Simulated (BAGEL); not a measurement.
# GeNH3Cl (SMILES [NH][GeH2][Cl]) at UHF/3-21G (density fitting with qzvpp-jkfit)

What is the vertical ionisation energy of GeNH3Cl at UHF/3-21G (density fitting with qzvpp-jkfit)? 

The calculation is run with BAGEL 1.2.2.

3 further runs of the same task are left out: 1 that didn't finish, 2 set aside as unsound or not needed.

### 1 Starting point

The species is GeNH3Cl (6 atoms), meant as a doublet with charge 0. As SMILES, `[NH][GeH2][Cl]`. The shape is that of a PBE0-D4/def2-TZVP optimisation. This is one conformer, not always the lowest.

Bond lengths: N1–Ge2 1.850 Å, Ge2–Cl3 2.163 Å, N1–H4 1.025 Å, Ge2–H5 1.532 Å, Ge2–H6 1.533 Å. Angles: N1–Ge2–Cl3 112.3°, N1–Ge2–H5 108.2°, N1–Ge2–H6 108.2°, Cl3–Ge2–H5 107.3°, Cl3–Ge2–H6 107.3°, Ge2–N1–H4 110.5°, H5–Ge2–H6 113.7°.

### 2 A single-point energy at UHF/3-21G (density fitting with qzvpp-jkfit)

The input, hf.json:

```json
{ "bagel" : [

{
  "title" : "molecule",
  "basis" : "3-21g",
  "df_basis" : "qzvpp-jkfit",
  "angstrom" : true,
  "geometry" : [
    { "atom" : "N", "xyz" : [      -0.523200,      -1.383000,      -0.263000 ] },
    { "atom" : "Ge", "xyz" : [       0.415600,       0.163700,       0.121700 ] },
    { "atom" : "Cl", "xyz" : [      -0.803100,       1.938400,      -0.087900 ] },
    { "atom" : "H", "xyz" : [      -1.489900,      -1.161600,      -0.521200 ] },
    { "atom" : "H", "xyz" : [       1.570300,       0.283500,      -0.878700 ] },
    { "atom" : "H", "xyz" : [       0.872500,       0.095000,       1.582900 ] }
  ]
},

{
  "title" : "uhf",
  "nopen" : 1
},

{
  "title" : "print",
  "file" : "orbitals.molden",
  "orbitals" : true
}

]}
```

Command:

```
$ BAGEL_NUM_THREADS=1 BAGEL hf.json > hf.out
```

The log of the run:

```text
* using 1 threads per process

  ===============================================================
  ===============================================================

  *** Geometry ***

  { "atom" : "N", "xyz" : [     -0.988705,     -2.613491,     -0.496998 ] },
  { "atom" : "Ge", "xyz" : [      0.785370,      0.309348,      0.229980 ] },
  { "atom" : "Cl", "xyz" : [     -1.517639,      3.663045,     -0.166107 ] },
  { "atom" : "H", "xyz" : [     -2.815503,     -2.195106,     -0.984925 ] },
  { "atom" : "H", "xyz" : [      2.967437,      0.535737,     -1.660502 ] },
  { "atom" : "H", "xyz" : [      1.648786,      0.179524,      2.991247 ] },

  Number of auxiliary basis functions:      525

  Since a DF basis is specified, we compute 2- and 3-index integrals:
    o Being stored without compression. Storage requirement is 0.011 GB

  Number of basis functions:       50
  Number of electrons      :       59

    * METHOD: MOLECULE                             0.19

  *** Open-shell HF ***

  === Nuclear Repulsion ===
   260.8012353787

      * DIIS with orbital gradients will be used.

  === UHF iteration (3-21g) ===
      0      -2578.34240394          0.04368358           0.09
      1      -2578.47308409          0.02570669           0.09
      2      -2578.51251073          0.01406876           0.09
      3      -2578.52355127          0.00166299           0.09
      4      -2578.52451088          0.00033839           0.09
      5      -2578.52462092          0.00009975           0.09
      6      -2578.52466856          0.00003582           0.10
      7      -2578.52469101          0.00001293           0.09
      8      -2578.52469769          0.00000757           0.09
      9      -2578.52470040          0.00000192           0.09
     10      -2578.52470045          0.00000058           0.09
     11      -2578.52470046          0.00000034           0.09
     12      -2578.52470046          0.00000018           0.09
     13      -2578.52470046          0.00000012           0.09
     14      -2578.52470046          0.00000009           0.11
     15      -2578.52470046          0.00000005           0.12
     16      -2578.52470046          0.00000003           0.12
     17      -2578.52470046          0.00000002           0.10
     18      -2578.52470046          0.00000001           0.10
    * SCF iteration converged.

    * S^2 (UHF) is 0.7599

    * Permanent dipole moment:
           (   -0.319626,     0.401460,    -0.059226) a.u.

    * METHOD: UHF                                  1.95

    * METHOD: PRINT                                0.01

  ===============================================================
```

Wall time 2.4 s (1 thread of Arm Neoverse V2, shared host); peak memory 0.086 GiB.

### 3 The singlet cation at the same level

The input, job.json:

```json
{ "bagel" : [

{
  "title" : "molecule",
  "basis" : "3-21g",
  "df_basis" : "qzvpp-jkfit",
  "angstrom" : "true",
  "geometry" : [
    { "atom" : "N", "xyz" : [      -0.523200,      -1.383000,      -0.263000 ] },
    { "atom" : "Ge", "xyz" : [       0.415600,       0.163700,       0.121700 ] },
    { "atom" : "Cl", "xyz" : [      -0.803100,       1.938400,      -0.087900 ] },
    { "atom" : "H", "xyz" : [      -1.489900,      -1.161600,      -0.521200 ] },
    { "atom" : "H", "xyz" : [       1.570300,       0.283500,      -0.878700 ] },
    { "atom" : "H", "xyz" : [       0.872500,       0.095000,       1.582900 ] }
  ]
},

{
  "title" : "hf",
  "charge" : 1
},

{
  "title" : "print",
  "file" : "orbitals.molden",
  "orbitals" : "true"
}

]}
```

Command:

```
$ BAGEL_NUM_THREADS=1 BAGEL job.json > job.out
```

The log of the run:

```text
* using 1 threads per process

  ===============================================================
  ===============================================================

  *** Geometry ***

  { "atom" : "N", "xyz" : [     -0.988705,     -2.613491,     -0.496998 ] },
  { "atom" : "Ge", "xyz" : [      0.785370,      0.309348,      0.229980 ] },
  { "atom" : "Cl", "xyz" : [     -1.517639,      3.663045,     -0.166107 ] },
  { "atom" : "H", "xyz" : [     -2.815503,     -2.195106,     -0.984925 ] },
  { "atom" : "H", "xyz" : [      2.967437,      0.535737,     -1.660502 ] },
  { "atom" : "H", "xyz" : [      1.648786,      0.179524,      2.991247 ] },

  Number of auxiliary basis functions:      525

  Since a DF basis is specified, we compute 2- and 3-index integrals:
    o Being stored without compression. Storage requirement is 0.011 GB

  Number of basis functions:       50
  Number of electrons      :       59

    * METHOD: MOLECULE                             0.18

  *** RHF ***

  === Nuclear Repulsion ===
   260.8012353787

      * DIIS with orbital gradients will be used.

  === RHF iteration (3-21g) ===
      0      -2577.96855897          0.01608912           0.06
      1      -2578.07815804          0.00867163           0.05
      2      -2578.10149254          0.00281077           0.05
      3      -2578.10750237          0.00109435           0.05
      4      -2578.10862164          0.00037646           0.05
      5      -2578.10873766          0.00007671           0.05
      6      -2578.10874354          0.00001972           0.05
      7      -2578.10874397          0.00000584           0.05
      8      -2578.10874401          0.00000231           0.05
      9      -2578.10874401          0.00000063           0.05
     10      -2578.10874401          0.00000034           0.06
     11      -2578.10874401          0.00000026           0.05
     12      -2578.10874401          0.00000022           0.05
     13      -2578.10874401          0.00000017           0.05
     14      -2578.10874401          0.00000007           0.05
     15      -2578.10874401          0.00000003           0.05
     16      -2578.10874401          0.00000001           0.05
    * SCF iteration converged.

    * Permanent dipole moment:
           (    0.082883,     2.323054,     0.202523) a.u.

    * METHOD: HF                                   1.03

    * METHOD: PRINT                                0.01

  ===============================================================
```

Wall time 1.5 s (1 thread of Arm Neoverse V2, shared host); peak memory 0.087 GiB.

### 4 Results

At UHF/3-21G (density fitting with qzvpp-jkfit):

| quantity | value |
| --- | --- |
| doublet GeNH3Cl: total energy | -2578.52470 Eh |
| doublet GeNH3Cl: dipole moment | 1.31 D |
| doublet GeNH3Cl: ⟨S²⟩ | 0.760 |
| singlet cation: total energy | -2578.10874 Eh |
| singlet cation: HOMO energy | -17.46 eV |
| singlet cation: LUMO energy | -9.00 eV |
| singlet cation: HOMO–LUMO gap | 8.47 eV |
| vertical ionisation energy (to the singlet cation) | 11.319 eV |

In words: The vertical ionisation energy comes to 11.32 eV (261 kcal/mol). Only the singlet of the ionised species was computed; a triplet could lie lower.
